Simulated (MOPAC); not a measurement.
**One shape, several levels: CH5BOSi (SMILES CB1O[SiH2]1)**

Aim: a comparison of 4 runs (MNDO, PM6, PM6-D3H4, PM7) of CH5BOSi. 

The calculation is run with MOPAC 23.2.5.

2 further runs of the same task are left out: 1 that didn't finish, 1 set aside as unsound or not needed.

## 1. The structure to begin with

CH5BOSi: 9 atoms, total charge 0, spin state singlet. SMILES: `CB1O[SiH2]1`. The shape is that of a GFN2-xTB optimisation.

Bond lengths: C1–B2 1.567 Å, B2–O3 1.323 Å, B2–Si4 1.888 Å, O3–Si4 1.798 Å, C1–H5 1.088 Å, C1–H6 1.089 Å, C1–H7 1.087 Å, Si4–H8 1.459 Å, Si4–H9 1.459 Å. Some angles: C1–B2–O3 135.6°, C1–B2–Si4 159.0°, O3–B2–Si4 65.4°, B2–O3–Si4 72.6°, B2–Si4–O3 42.0°, B2–C1–H5 111.5°, B2–C1–H6 109.6°, B2–C1–H7 113.1°, B2–Si4–H8 121.5°, B2–Si4–H9 121.6°.

## 2. Energy and forces at MNDO (run 1)

File ch5bosi.mop:

```
MNDO 1SCF BONDS DISP GRADIENTS AUX(PRECISION=6) THREADS=1
CH5BOSi

C -0.552450 1 0.897900 1 -1.230400 1
B 0.082140 1 0.042080 1 -0.080790 1
O 1.309650 1 -0.199920 1 0.350240 1
Si 0.177730 1 -1.089170 1 1.427280 1
H 0.131020 1 1.006140 1 -2.070480 1
H -0.769360 1 1.899900 1 -0.862830 1
H -1.486880 1 0.484920 1 -1.602890 1
H 0.623440 1 -2.474280 1 1.315010 1
H 0.484700 1 -0.567560 1 2.754870 1
```

Command:

```console
$ mopac ch5bosi.mop
```

ch5bosi.out:

```text
MOPAC v23.2.5
MNDO CALCULATION RESULTS
[...]
           Empirical Formula: C H5 O B Si  =     9 atoms
      MOLECULAR POINT GROUP   :   C1
[...]
     SCF FIELD WAS ACHIEVED
[...]
                              SUM =        -53.09683 KCAL/MOL = FINAL HEAT OF FORMATION
          TOTAL ENERGY            =       -679.23310 EV
          ELECTRONIC ENERGY       =      -1867.29689 EV
          CORE-CORE REPULSION     =       1188.06379 EV
          COSMO AREA              =        119.08 SQUARE ANGSTROMS
          COSMO VOLUME            =        106.67 CUBIC ANGSTROMS
          GRADIENT NORM           =         92.46957          =       30.82319 PER ATOM
          IONIZATION POTENTIAL    =          9.088168 EV
          HOMO LUMO ENERGIES (EV) =         -9.088  0.423
          NO. OF FILLED LEVELS    =         11
          MOLECULAR WEIGHT        =         71.9454         POINT GROUP:  C1
[...]
                             CARTESIAN COORDINATES
   1    C       -0.552450000     0.897900000    -1.230400000
   2    B        0.082140000     0.042080000    -0.080790000
   3    O        1.309650000    -0.199920000     0.350240000
   4   Si        0.177730000    -1.089170000     1.427280000
   5    H        0.131020000     1.006140000    -2.070480000
   6    H       -0.769360000     1.899900000    -0.862830000
   7    H       -1.486880000     0.484920000    -1.602890000
   8    H        0.623440000    -2.474280000     1.315010000
   9    H        0.484700000    -0.567560000     2.754870000
           Empirical Formula: C H5 O B Si  =     9 atoms
      MOLECULAR POINT GROUP   :   C1
[...]
              NET ATOMIC CHARGES AND DIPOLE CONTRIBUTIONS
  ATOM NO.   TYPE          CHARGE      No. of ELECS.   s-Pop       p-Pop
    1          C           0.069520        3.9305     1.19666     2.73382
    2          B          -0.272536        3.2725     1.29696     1.97558
    3          O          -0.374983        6.3750     1.83741     4.53757
    4         Si           1.163177        2.8368     1.10778     1.72905
    5          H           0.001141        0.9989     0.99886
    6          H           0.005862        0.9941     0.99414
    7          H          -0.004493        1.0045     1.00449
    8          H          -0.293650        1.2937     1.29365
    9          H          -0.294038        1.2940     1.29404
 DIPOLE           X         Y         Z       TOTAL
 POINT-CHG.    -3.211    -1.140     1.292     3.644
 HYBRID         1.145     0.415    -0.412     1.286
 SUM           -2.065    -0.726     0.880     2.359
[...]
 * JOB ENDED NORMALLY *
[...]
```

Run time: 0.04 s. Hardware: 1 thread of Arm Neoverse N1, shared host.

## 3. Energy and gradient at PM6 (run 2)

File calc.mop:

```
PM6 1SCF BONDS GRADIENTS DISP AUX(PRECISION=6) THREADS=1
CH5BOSi, PM6

C     -0.552450 1     0.897900 1    -1.230400 1
B      0.082140 1     0.042080 1    -0.080790 1
O      1.309650 1    -0.199920 1     0.350240 1
Si     0.177730 1    -1.089170 1     1.427280 1
H      0.131020 1     1.006140 1    -2.070480 1
H     -0.769360 1     1.899900 1    -0.862830 1
H     -1.486880 1     0.484920 1    -1.602890 1
H      0.623440 1    -2.474280 1     1.315010 1
H      0.484700 1    -0.567560 1     2.754870 1
```

Command:

```console
$ mopac calc.mop
```

calc.out:

```text
MOPAC v23.2.5
PM6 CALCULATION RESULTS
[...]
           Empirical Formula: C H5 O B Si  =     9 atoms
      MOLECULAR POINT GROUP   :   C1
[...]
     SCF FIELD WAS ACHIEVED
[...]
                              SUM =         -6.95008 KCAL/MOL = FINAL HEAT OF FORMATION
          TOTAL ENERGY            =       -608.70467 EV
          ELECTRONIC ENERGY       =      -1713.83245 EV
          CORE-CORE REPULSION     =       1105.12779 EV
          COSMO AREA              =        119.08 SQUARE ANGSTROMS
          COSMO VOLUME            =        106.67 CUBIC ANGSTROMS
          GRADIENT NORM           =        114.01089          =       38.00363 PER ATOM
          IONIZATION POTENTIAL    =          8.141822 EV
          HOMO LUMO ENERGIES (EV) =         -8.142 -0.735
          NO. OF FILLED LEVELS    =         11
          MOLECULAR WEIGHT        =         71.9454         POINT GROUP:  C1
[...]
                             CARTESIAN COORDINATES
   1    C       -0.552450000     0.897900000    -1.230400000
   2    B        0.082140000     0.042080000    -0.080790000
   3    O        1.309650000    -0.199920000     0.350240000
   4   Si        0.177730000    -1.089170000     1.427280000
   5    H        0.131020000     1.006140000    -2.070480000
   6    H       -0.769360000     1.899900000    -0.862830000
   7    H       -1.486880000     0.484920000    -1.602890000
   8    H        0.623440000    -2.474280000     1.315010000
   9    H        0.484700000    -0.567560000     2.754870000
           Empirical Formula: C H5 O B Si  =     9 atoms
      MOLECULAR POINT GROUP   :   C1
[...]
              NET ATOMIC CHARGES AND DIPOLE CONTRIBUTIONS
  ATOM NO.   TYPE          CHARGE      No. of ELECS.   s-Pop       p-Pop       d-Pop
    1          C          -0.557862        4.5579     1.08796     3.46990
    2          B           0.358443        2.6416     0.98551     1.65605
    3          O          -0.486799        6.4868     1.73372     4.75308
    4         Si           0.242115        3.7579     1.28071     1.84285     0.63433
    5          H           0.167099        0.8329     0.83290
    6          H           0.168446        0.8316     0.83155
    7          H           0.162094        0.8379     0.83791
    8          H          -0.026525        1.0265     1.02653
    9          H          -0.027010        1.0270     1.02701
 DIPOLE           X         Y         Z       TOTAL
 POINT-CHG.    -3.051    -0.022    -0.134     3.054
 HYBRID         0.824    -0.305     0.521     1.021
 SUM           -2.227    -0.326     0.386     2.284
[...]
 * JOB ENDED NORMALLY *
[...]
```

It took 0.04 s on 1 thread of Arm Neoverse N1, shared host.

Run 3 isn't shown in full; the table further down has it.

## 4. Energy and forces at PM7 (run 4)

File job.mop:

```
PM7 1SCF DISP GRADIENTS BONDS AUX(PRECISION=9) THREADS=1
CH5BOSi, PM7

C -0.552450 1 0.897900 1 -1.230400 1
B 0.082140 1 0.042080 1 -0.080790 1
O 1.309650 1 -0.199920 1 0.350240 1
Si 0.177730 1 -1.089170 1 1.427280 1
H 0.131020 1 1.006140 1 -2.070480 1
H -0.769360 1 1.899900 1 -0.862830 1
H -1.486880 1 0.484920 1 -1.602890 1
H 0.623440 1 -2.474280 1 1.315010 1
H 0.484700 1 -0.567560 1 2.754870 1
```

Command:

```console
$ mopac job.mop
```

job.out:

```text
MOPAC v23.2.5
PM7 CALCULATION RESULTS
[...]
           Empirical Formula: C H5 O B Si  =     9 atoms
      MOLECULAR POINT GROUP   :   C1
[...]
     SCF FIELD WAS ACHIEVED
[...]
                              SUM =        -54.63338 KCAL/MOL = FINAL HEAT OF FORMATION
          TOTAL ENERGY            =       -644.03396 EV
          ELECTRONIC ENERGY       =      -1783.50546 EV
          CORE-CORE REPULSION     =       1139.47151 EV
          COSMO AREA              =        119.08 SQUARE ANGSTROMS
          COSMO VOLUME            =        106.67 CUBIC ANGSTROMS
          GRADIENT NORM           =        108.39798          =       36.13266 PER ATOM
          IONIZATION POTENTIAL    =          9.485416 EV
          HOMO LUMO ENERGIES (EV) =         -9.485 -0.382
          NO. OF FILLED LEVELS    =         11
          MOLECULAR WEIGHT        =         71.9454         POINT GROUP:  C1
[...]
                             CARTESIAN COORDINATES
   1    C       -0.552450000     0.897900000    -1.230400000
   2    B        0.082140000     0.042080000    -0.080790000
   3    O        1.309650000    -0.199920000     0.350240000
   4   Si        0.177730000    -1.089170000     1.427280000
   5    H        0.131020000     1.006140000    -2.070480000
   6    H       -0.769360000     1.899900000    -0.862830000
   7    H       -1.486880000     0.484920000    -1.602890000
   8    H        0.623440000    -2.474280000     1.315010000
   9    H        0.484700000    -0.567560000     2.754870000
           Empirical Formula: C H5 O B Si  =     9 atoms
      MOLECULAR POINT GROUP   :   C1
[...]
              NET ATOMIC CHARGES AND DIPOLE CONTRIBUTIONS
  ATOM NO.   TYPE          CHARGE      No. of ELECS.   s-Pop       p-Pop       d-Pop
    1          C          -0.552039        4.5520     1.04663     3.50541
    2          B           0.343946        2.6561     0.71856     1.93750
    3          O          -0.389333        6.3893     1.80956     4.57978
    4         Si           0.044435        3.9556     0.91515     2.88709     0.15333
    5          H           0.163896        0.8361     0.83610
    6          H           0.165882        0.8341     0.83412
    7          H           0.157919        0.8421     0.84208
    8          H           0.032820        0.9672     0.96718
    9          H           0.032474        0.9675     0.96753
 DIPOLE           X         Y         Z       TOTAL
 POINT-CHG.    -2.274     0.025    -0.118     2.278
 HYBRID         0.547     0.249    -0.240     0.647
 SUM           -1.727     0.274    -0.357     1.785
[...]
 * JOB ENDED NORMALLY *
[...]
```

It took 0.04 s on 1 thread of Arm Neoverse N1, shared host.

## 5. All runs side by side

```csv
run,level,heat of formation (kcal/mol),dipole moment (D),HOMO energy (eV),LUMO energy (eV),wall time
1,MNDO,-53.10,2.36,-9.09,0.42,0.04 s
2,PM6,-6.95,2.28,-8.14,-0.73,0.04 s
3,PM6-D3H4,-1.27,2.28,-8.14,-0.73,0.05 s
4,PM7,-54.63,1.79,-9.48,-0.38,0.04 s
```

## 6. Outcome

| quantity | value |
| --- | --- |
| run 4: total energy | -23.66781 Eh |
| run 4: dipole moment | 1.79 D |
| run 4: HOMO energy | -9.48 eV |
| run 4: LUMO energy | -0.38 eV |
| run 4: HOMO–LUMO gap | 9.10 eV |
| run 4: dispersion energy | -0.81 kJ/mol |
| run 4: heat of formation at this unrelaxed shape | -54.6 kcal/mol |
| run 4: largest force on an atom | 3.014 eV/Å |

In words: The dipole moment (its size) runs from 1.79 D (PM7) to 2.36 D (MNDO). The HOMO–LUMO gap runs from 7.41 eV (PM6) to 9.51 eV (MNDO). Force-field and semi-empirical energies have zeros of their own, so their totals don't compare. All runs together took 0.17 s, the longest 0.05 s.
